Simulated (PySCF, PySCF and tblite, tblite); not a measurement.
# C4H20O5Si5: conformers and averaged spectra, part 2 of 4

PySCF and tblite. Atoms count from 0. Earlier steps stand in the parts before.

### Step 3. GFN2-xTB relaxation, conformer 2

The job: settings as JSON, then the geometry in Å.

```
{"job": {"xc": "GFN2-xTB", "basis": "xTB", "kind": "relax"}, "charge": 0, "multiplicity": 1}
C      3.171100     2.949500     0.623700
O      3.919300     2.013500    -0.120600
Si     3.154600     0.671000    -0.717700
O      2.445900    -0.176300     0.494400
Si     1.522600    -1.541400     0.722600
C      2.376700    -3.089500     0.164300
O      0.068400    -1.327200    -0.045400
Si    -1.527200    -1.585600     0.259100
O     -2.368100    -1.613800    -1.162000
Si    -2.556900    -2.593900    -2.472500
O     -2.129400    -0.408600     1.239700
Si    -2.376700     1.231600     1.249000
C     -0.793000     2.192000     1.061900
C     -3.604900     1.767200    -0.039000
H      2.353300     3.386700     0.017700
H      2.749400     2.508900     1.550800
H      3.828700     3.773400     0.922900
H      2.099400     1.118900    -1.670100
H      4.118700    -0.182800    -1.425400
H      1.270700    -1.659000     2.174400
H      2.585700    -3.060500    -0.903000
H      1.765700    -3.967900     0.372300
H      3.340200    -3.208700     0.703000
H     -1.697700    -2.907900     0.921800
H     -3.469100    -1.950200    -3.448200
H     -1.244800    -2.821000    -3.113700
H     -3.116600    -3.892400    -2.051700
H     -2.935600     1.581700     2.579500
H     -0.061700     1.908200     1.819400
H     -0.965300     3.267200     1.145900
H     -0.328000     2.004500     0.073800
H     -4.561900     1.243500     0.096500
H     -3.807900     2.842200     0.032800
H     -3.239000     1.556300    -1.038100
```

Log:

```text
step      E/eV     max force
  0   -1311.95292    1.667
  1   -1312.09996    0.755
  2   -1312.17665    0.544
  3   -1312.23416    0.542
  4   -1312.27663    0.530
  5   -1312.31958    0.440
  6   -1312.36645    0.624
  7   -1312.41057    0.597
  8   -1312.44089    0.337
  9   -1312.45661    0.184
 10   -1312.46567    0.178
 11   -1312.47362    0.204
 12   -1312.48143    0.175
 13   -1312.48845    0.148
 14   -1312.49400    0.122
 15   -1312.49775    0.116
 16   -1312.50051    0.101
 17   -1312.50329    0.103
 18   -1312.50648    0.112
 19   -1312.50965    0.093
 20   -1312.51220    0.101
 21   -1312.51420    0.108
 22   -1312.51614    0.098
 23   -1312.51829    0.125
 24   -1312.52047    0.124
 25   -1312.52240    0.084
 26   -1312.52419    0.078
 27   -1312.52605    0.089
 28   -1312.52791    0.115
 29   -1312.52958    0.109
 30   -1312.53109    0.078
 31   -1312.53255    0.087
 32   -1312.53400    0.076
 33   -1312.53539    0.072
 34   -1312.53671    0.072
 35   -1312.53805    0.080
 36   -1312.53943    0.079
 37   -1312.54063    0.073
 38   -1312.54159    0.060
 39   -1312.54249    0.059
 40   -1312.54340    0.052
 41   -1312.54429    0.066
 42   -1312.54510    0.067
 43   -1312.54588    0.053
 44   -1312.54673    0.058
 45   -1312.54768    0.065
 46   -1312.54862    0.057
 47   -1312.54953    0.069
 48   -1312.55054    0.077
 49   -1312.55176    0.079
 50   -1312.55312    0.076
 51   -1312.55446    0.073
 52   -1312.55573    0.064
 53   -1312.55710    0.075
 54   -1312.55873    0.088
 55   -1312.56081    0.087
 56   -1312.56346    0.091
 57   -1312.56654    0.116
 58   -1312.56823    0.194
 59   -1312.57186    0.122
 60   -1312.57409    0.089
 61   -1312.57750    0.103
 62   -1312.57934    0.114
 63   -1312.58228    0.101
 64   -1312.58407    0.080
 65   -1312.58547    0.064
 66   -1312.58662    0.076
 67   -1312.58776    0.099
 68   -1312.58893    0.108
 69   -1312.58999    0.069
 70   -1312.59081    0.052
 71   -1312.59141    0.067
 72   -1312.59268    0.072
 73   -1312.59371    0.061
 74   -1312.59465    0.060
 75   -1312.59550    0.061
 76   -1312.59654    0.085
 77   -1312.59766    0.089
 78   -1312.59881    0.071
 79   -1312.59977    0.090
 80   -1312.60068    0.058
 81   -1312.60169    0.067
 82   -1312.60309    0.070
 83   -1312.60455    0.086
 84   -1312.60577    0.086
 85   -1312.60646    0.052
 86   -1312.60715    0.076
 87   -1312.60781    0.066
 88   -1312.60919    0.057
 89   -1312.61001    0.076
 90   -1312.61155    0.077
 91   -1312.61285    0.060
 92   -1312.61408    0.052
 93   -1312.61502    0.054
 94   -1312.61592    0.057
 95   -1312.61688    0.083
 96   -1312.61798    0.091
 97   -1312.61955    0.086
 98   -1312.62091    0.070
 99   -1312.62287    0.079
100   -1312.62504    0.085
101   -1312.62724    0.103
102   -1312.62932    0.102
103   -1312.63139    0.081
104   -1312.63328    0.106
105   -1312.63527    0.119
106   -1312.63728    0.089
107   -1312.64010    0.099
108   -1312.64153    0.105
109   -1312.64333    0.074
110   -1312.64444    0.074
111   -1312.64578    0.079
112   -1312.64737    0.095
113   -1312.64923    0.113
114   -1312.65090    0.078
115   -1312.65230    0.085
116   -1312.65382    0.114
117   -1312.65588    0.141
118   -1312.65918    0.127
119   -1312.66137    0.101
120   -1312.66348    0.083
121   -1312.66529    0.081
122   -1312.66718    0.091
123   -1312.66872    0.089
124   -1312.66990    0.077
125   -1312.67126    0.100
126   -1312.67345    0.136
127   -1312.67588    0.131
128   -1312.67789    0.103
129   -1312.67966    0.085
130   -1312.68173    0.097
131   -1312.68429    0.094
132   -1312.68663    0.087
133   -1312.68844    0.070
134   -1312.68992    0.090
135   -1312.69149    0.086
136   -1312.69320    0.075
137   -1312.69504    0.092
138   -1312.69663    0.124
139   -1312.69842    0.121
140   -1312.70002    0.071
141   -1312.70132    0.067
142   -1312.70251    0.081
143   -1312.70383    0.106
144   -1312.70506    0.087
145   -1312.70605    0.073
146   -1312.70698    0.070
147   -1312.70809    0.104
148   -1312.70948    0.111
149   -1312.71101    0.092
150   -1312.71250    0.075
151   -1312.71250    0.075
152   -1312.71332    0.060
153   -1312.71514    0.072
154   -1312.71571    0.069
155   -1312.71663    0.065
156   -1312.71726    0.074
157   -1312.71822    0.068
158   -1312.71920    0.070
159   -1312.72015    0.057
160   -1312.72095    0.059
161   -1312.72182    0.066
162   -1312.72290    0.084
163   -1312.72406    0.080
164   -1312.72499    0.051
165   -1312.72564    0.043
166   -1312.72623    0.053
167   -1312.72695    0.061
168   -1312.72780    0.056
169   -1312.72861    0.046
170   -1312.72926    0.055
171   -1312.72983    0.051
172   -1312.73049    0.054
173   -1312.73130    0.055
174   -1312.73218    0.054
175   -1312.73294    0.054
176   -1312.73354    0.055
177   -1312.73405    0.055
178   -1312.73462    0.049
179   -1312.73531    0.054
180   -1312.73608    0.061
181   -1312.73693    0.061
182   -1312.73786    0.072
183   -1312.73886    0.057
184   -1312.73987    0.070
185   -1312.74085    0.070
186   -1312.74178    0.066
187   -1312.74264    0.061
188   -1312.74339    0.051
189   -1312.74401    0.056
190   -1312.74460    0.046
191   -1312.74526    0.065
192   -1312.74594    0.065
193   -1312.74653    0.043
194   -1312.74700    0.057
195   -1312.74747    0.058
196   -1312.74803    0.060
197   -1312.74869    0.059
198   -1312.74936    0.053
199   -1312.74994    0.057
200   -1312.75045    0.044
201   -1312.75091    0.042
202   -1312.75132    0.041
203   -1312.75166    0.032
204   -1312.75194    0.036
205   -1312.75218    0.027
206   -1312.75237    0.039
207   -1312.75254    0.023
208   -1312.75269    0.025
209   -1312.75290    0.030
210   -1312.75308    0.037
211   -1312.75332    0.031
212   -1312.75352    0.026
213   -1312.75370    0.031
214   -1312.75387    0.039
215   -1312.75406    0.036
216   -1312.75424    0.023
217   -1312.75442    0.027
218   -1312.75462    0.029
219   -1312.75487    0.042
220   -1312.75516    0.043
221   -1312.75543    0.032
222   -1312.75563    0.029
223   -1312.75584    0.034
224   -1312.75610    0.036
225   -1312.75639    0.033
226   -1312.75659    0.022
227   -1312.75671    0.018
228   -1312.75681    0.024
229   -1312.75695    0.027
230   -1312.75711    0.027
231   -1312.75726    0.021
232   -1312.75738    0.031
233   -1312.75750    0.033
234   -1312.75765    0.027
235   -1312.75781    0.025
236   -1312.75794    0.019
237   -1312.75805    0.025
238   -1312.75817    0.028
239   -1312.75833    0.036
240   -1312.75851    0.033
241   -1312.75870    0.031
242   -1312.75892    0.037
243   -1312.75917    0.041
244   -1312.75945    0.039
245   -1312.75972    0.032
246   -1312.75999    0.035
247   -1312.76025    0.034
248   -1312.76045    0.031
249   -1312.76059    0.025
250   -1312.76068    0.019
251   -1312.76079    0.025
252   -1312.76095    0.034
253   -1312.76115    0.034
254   -1312.76128    0.023
255   -1312.76137    0.017
256   -1312.76146    0.018
257   -1312.76157    0.023
258   -1312.76170    0.025
259   -1312.76183    0.027
260   -1312.76193    0.022
261   -1312.76203    0.021
262   -1312.76215    0.023
263   -1312.76229    0.030
264   -1312.76246    0.025
265   -1312.76262    0.024
266   -1312.76279    0.028
267   -1312.76300    0.033
268   -1312.76325    0.039
269   -1312.76353    0.036
270   -1312.76380    0.035
271   -1312.76408    0.031
272   -1312.76440    0.041
273   -1312.76478    0.042
274   -1312.76515    0.050
275   -1312.76557    0.041
276   -1312.76604    0.040
277   -1312.76671    0.052
278   -1312.76735    0.070
279   -1312.76816    0.073
280   -1312.76891    0.062
281   -1312.76970    0.082
282   -1312.77057    0.125
283   -1312.77184    0.110
284   -1312.77372    0.054
285   -1312.77424    0.055
286   -1312.77479    0.037
287   -1312.77527    0.050
288   -1312.77571    0.072
289   -1312.77629    0.069
290   -1312.77746    0.066
291   -1312.77808    0.067
292   -1312.77881    0.065
293   -1312.77953    0.067
294   -1312.78029    0.073
295   -1312.78118    0.087
296   -1312.78179    0.053
297   -1312.78237    0.041
298   -1312.78275    0.044
299   -1312.78352    0.060
300   -1312.78410    0.069
301   -1312.78471    0.059
302   -1312.78517    0.056
303   -1312.78558    0.056
304   -1312.78604    0.055
305   -1312.78649    0.035
306   -1312.78686    0.031
307   -1312.78720    0.036
308   -1312.78759    0.050
309   -1312.78790    0.042
310   -1312.78811    0.026
311   -1312.78829    0.029
312   -1312.78848    0.033
313   -1312.78869    0.032
314   -1312.78883    0.024
315   -1312.78894    0.024
316   -1312.78908    0.023
317   -1312.78924    0.029
318   -1312.78941    0.023
319   -1312.78955    0.025
320   -1312.78968    0.022
321   -1312.78983    0.027
322   -1312.79003    0.030
323   -1312.79027    0.033
324   -1312.79049    0.027
325   -1312.79064    0.020
326   -1312.79075    0.022
327   -1312.79086    0.023
328   -1312.79103    0.026
329   -1312.79115    0.021
330   -1312.79128    0.021
331   -1312.79140    0.017
332   -1312.79153    0.021
333   -1312.79167    0.026
334   -1312.79182    0.023
335   -1312.79196    0.019
336   -1312.79211    0.022
337   -1312.79228    0.029
338   -1312.79247    0.036
339   -1312.79267    0.029
340   -1312.79283    0.020
341   -1312.79295    0.019
342   -1312.79304    0.022
343   -1312.79311    0.020
344   -1312.79320    0.018
345   -1312.79329    0.019
346   -1312.79343    0.023
347   -1312.79355    0.029
348   -1312.79374    0.028
349   -1312.79394    0.022
350   -1312.79412    0.021
351   -1312.79426    0.027
352   -1312.79441    0.023
353   -1312.79462    0.027
354   -1312.79490    0.033
355   -1312.79519    0.032
356   -1312.79545    0.036
357   -1312.79570    0.035
358   -1312.79597    0.027
359   -1312.79624    0.036
360   -1312.79648    0.035
361   -1312.79666    0.028
362   -1312.79678    0.023
363   -1312.79690    0.030
364   -1312.79700    0.035
365   -1312.79712    0.028
366   -1312.79726    0.021
367   -1312.79738    0.025
368   -1312.79754    0.029
369   -1312.79771    0.035
370   -1312.79785    0.028
371   -1312.79797    0.017
372   -1312.79807    0.020
373   -1312.79819    0.026
374   -1312.79832    0.031
375   -1312.79843    0.025
376   -1312.79851    0.016
377   -1312.79858    0.018
378   -1312.79865    0.020
379   -1312.79872    0.020
380   -1312.79879    0.016
381   -1312.79885    0.013
382   -1312.79888    0.015
383   -1312.79892    0.013
384   -1312.79897    0.015
385   -1312.79903    0.015
386   -1312.79908    0.014
387   -1312.79911    0.011
388   -1312.79914    0.009
389   -1312.79917    0.012
390   -1312.79921    0.013
391   -1312.79925    0.013
392   -1312.79929    0.011
393   -1312.79932    0.009
394   -1312.79936    0.016
395   -1312.79941    0.017
396   -1312.79945    0.015
397   -1312.79950    0.014
398   -1312.79954    0.016
399   -1312.79959    0.016
400   -1312.79964    0.016
401   -1312.79968    0.021
402   -1312.79972    0.018
403   -1312.79976    0.014
404   -1312.79980    0.014
405   -1312.79983    0.012
406   -1312.79987    0.011
407   -1312.79991    0.021
408   -1312.79996    0.026
409   -1312.80002    0.021
410   -1312.80009    0.024
411   -1312.80016    0.021
412   -1312.80023    0.023
413   -1312.80031    0.025
414   -1312.80040    0.018
415   -1312.80047    0.021
416   -1312.80052    0.019
417   -1312.80057    0.021
418   -1312.80061    0.014
419   -1312.80066    0.014
420   -1312.80071    0.014
421   -1312.80076    0.020
422   -1312.80081    0.016
423   -1312.80084    0.008
424   -1312.80087    0.010
425   -1312.80089    0.012
426   -1312.80093    0.014
427   -1312.80096    0.010
428   -1312.80098    0.010
429   -1312.80100    0.012
430   -1312.80103    0.014
431   -1312.80105    0.012
432   -1312.80108    0.009
433   -1312.80110    0.011
434   -1312.80112    0.013
435   -1312.80116    0.015
436   -1312.80119    0.012
437   -1312.80121    0.008
438   -1312.80123    0.011
439   -1312.80126    0.015
440   -1312.80128    0.012
441   -1312.80130    0.009
442   -1312.80132    0.011
443   -1312.80135    0.012
444   -1312.80138    0.013
445   -1312.80141    0.010
446   -1312.80143    0.009
447   -1312.80145    0.014
448   -1312.80149    0.021
449   -1312.80154    0.025
450   -1312.80160    0.020
451   -1312.80166    0.013
452   -1312.80171    0.015
453   -1312.80177    0.022
454   -1312.80183    0.026
455   -1312.80195    0.025
456   -1312.80203    0.021
457   -1312.80212    0.020
458   -1312.80221    0.020
459   -1312.80229    0.018
460   -1312.80235    0.017
461   -1312.80241    0.019
462   -1312.80248    0.021
463   -1312.80258    0.019
464   -1312.80271    0.020
465   -1312.80276    0.019
466   -1312.80284    0.017
467   -1312.80291    0.017
468   -1312.80299    0.017
469   -1312.80307    0.019
470   -1312.80314    0.018
471   -1312.80320    0.023
472   -1312.80326    0.030
473   -1312.80334    0.028
474   -1312.80349    0.027
475   -1312.80359    0.026
476   -1312.80371    0.023
477   -1312.80380    0.017
478   -1312.80390    0.018
479   -1312.80402    0.026
480   -1312.80415    0.036
481   -1312.80428    0.037
482   -1312.80440    0.025
483   -1312.80453    0.021
484   -1312.80464    0.021
485   -1312.80478    0.025
486   -1312.80489    0.021
487   -1312.80498    0.017
488   -1312.80509    0.028
489   -1312.80521    0.037
490   -1312.80538    0.031
491   -1312.80557    0.025
492   -1312.80582    0.029
493   -1312.80598    0.040
494   -1312.80624    0.040
495   -1312.80644    0.026
496   -1312.80658    0.056
497   -1312.80686    0.030
498   -1312.80710    0.030
499   -1312.80754    0.028
500   -1312.80774    0.027
501   -1312.80804    0.028
502   -1312.80825    0.034
503   -1312.80842    0.032
504   -1312.80862    0.029
505   -1312.80890    0.030
506   -1312.80920    0.038
507   -1312.80969    0.037
508   -1312.81010    0.033
509   -1312.81037    0.041
510   -1312.81053    0.046
511   -1312.81089    0.034
512   -1312.81136    0.038
513   -1312.81186    0.038
514   -1312.81241    0.041
515   -1312.81302    0.041
516   -1312.81367    0.042
517   -1312.81413    0.061
518   -1312.81470    0.044
519   -1312.81517    0.032
520   -1312.81578    0.036
521   -1312.81610    0.038
522   -1312.81684    0.050
523   -1312.81755    0.049
524   -1312.81825    0.042
525   -1312.81882    0.038
526   -1312.81929    0.037
527   -1312.81965    0.038
528   -1312.81996    0.034
529   -1312.82025    0.030
530   -1312.82052    0.027
531   -1312.82072    0.025
532   -1312.82090    0.024
533   -1312.82109    0.031
534   -1312.82130    0.029
535   -1312.82153    0.022
536   -1312.82173    0.027
537   -1312.82190    0.025
538   -1312.82204    0.022
539   -1312.82217    0.024
540   -1312.82233    0.024
541   -1312.82252    0.026
542   -1312.82270    0.025
543   -1312.82285    0.018
544   -1312.82297    0.018
545   -1312.82308    0.018
546   -1312.82318    0.020
547   -1312.82326    0.017
548   -1312.82334    0.020
549   -1312.82343    0.023
550   -1312.82357    0.023
551   -1312.82373    0.021
552   -1312.82391    0.021
553   -1312.82408    0.022
554   -1312.82423    0.022
555   -1312.82437    0.023
556   -1312.82451    0.023
557   -1312.82464    0.020
558   -1312.82474    0.021
559   -1312.82482    0.022
560   -1312.82489    0.021
561   -1312.82497    0.017
562   -1312.82505    0.014
563   -1312.82513    0.018
564   -1312.82520    0.017
565   -1312.82527    0.017
566   -1312.82535    0.016
567   -1312.82542    0.014
568   -1312.82549    0.015
569   -1312.82555    0.019
570   -1312.82561    0.016
571   -1312.82568    0.016
572   -1312.82575    0.014
573   -1312.82582    0.014
574   -1312.82587    0.015
575   -1312.82593    0.015
576   -1312.82598    0.014
577   -1312.82605    0.021
578   -1312.82611    0.021
579   -1312.82616    0.015
580   -1312.82621    0.012
581   -1312.82625    0.013
582   -1312.82629    0.016
583   -1312.82634    0.015
584   -1312.82638    0.012
585   -1312.82643    0.014
586   -1312.82649    0.020
587   -1312.82655    0.023
588   -1312.82660    0.016
589   -1312.82664    0.012
590   -1312.82668    0.011
591   -1312.82673    0.014
592   -1312.82679    0.019
593   -1312.82686    0.018
594   -1312.82692    0.014
595   -1312.82697    0.015
596   -1312.82702    0.019
597   -1312.82707    0.017
598   -1312.82712    0.014
599   -1312.82716    0.014
600   -1312.82720    0.014
601   -1312.82724    0.013
602   -1312.82728    0.012
603   -1312.82731    0.011
604   -1312.82734    0.010
605   -1312.82736    0.013
606   -1312.82739    0.014
607   -1312.82743    0.015
608   -1312.82746    0.013
609   -1312.82749    0.010
610   -1312.82751    0.013
611   -1312.82753    0.013
612   -1312.82756    0.012
613   -1312.82758    0.011
614   -1312.82760    0.009
615   -1312.82763    0.009
616   -1312.82765    0.008
617   -1312.82766    0.009
618   -1312.82768    0.008
619   -1312.82769    0.010
620   -1312.82771    0.009
621   -1312.82772    0.008
622   -1312.82774    0.009
623   -1312.82775    0.009
624   -1312.82778    0.012
625   -1312.82780    0.011
626   -1312.82783    0.010
627   -1312.82785    0.010
628   -1312.82786    0.010
629   -1312.82789    0.009
630   -1312.82792    0.011
631   -1312.82795    0.011
632   -1312.82798    0.012
633   -1312.82800    0.013
634   -1312.82803    0.014
635   -1312.82807    0.014
636   -1312.82811    0.011
637   -1312.82813    0.010
638   -1312.82816    0.009
639   -1312.82817    0.009
640   -1312.82820    0.010
641   -1312.82822    0.009
642   -1312.82823    0.007
643   -1312.82825    0.006
644   -1312.82826    0.007
645   -1312.82827    0.007
646   -1312.82828    0.007
647   -1312.82829    0.007
648   -1312.82831    0.008
649   -1312.82832    0.009
650   -1312.82834    0.007
651   -1312.82835    0.008
```

Why it failed: The run ended before it met its thresholds. Numbers from the part that failed are no properties of the molecule.

(Continued in part 3 of 4.)
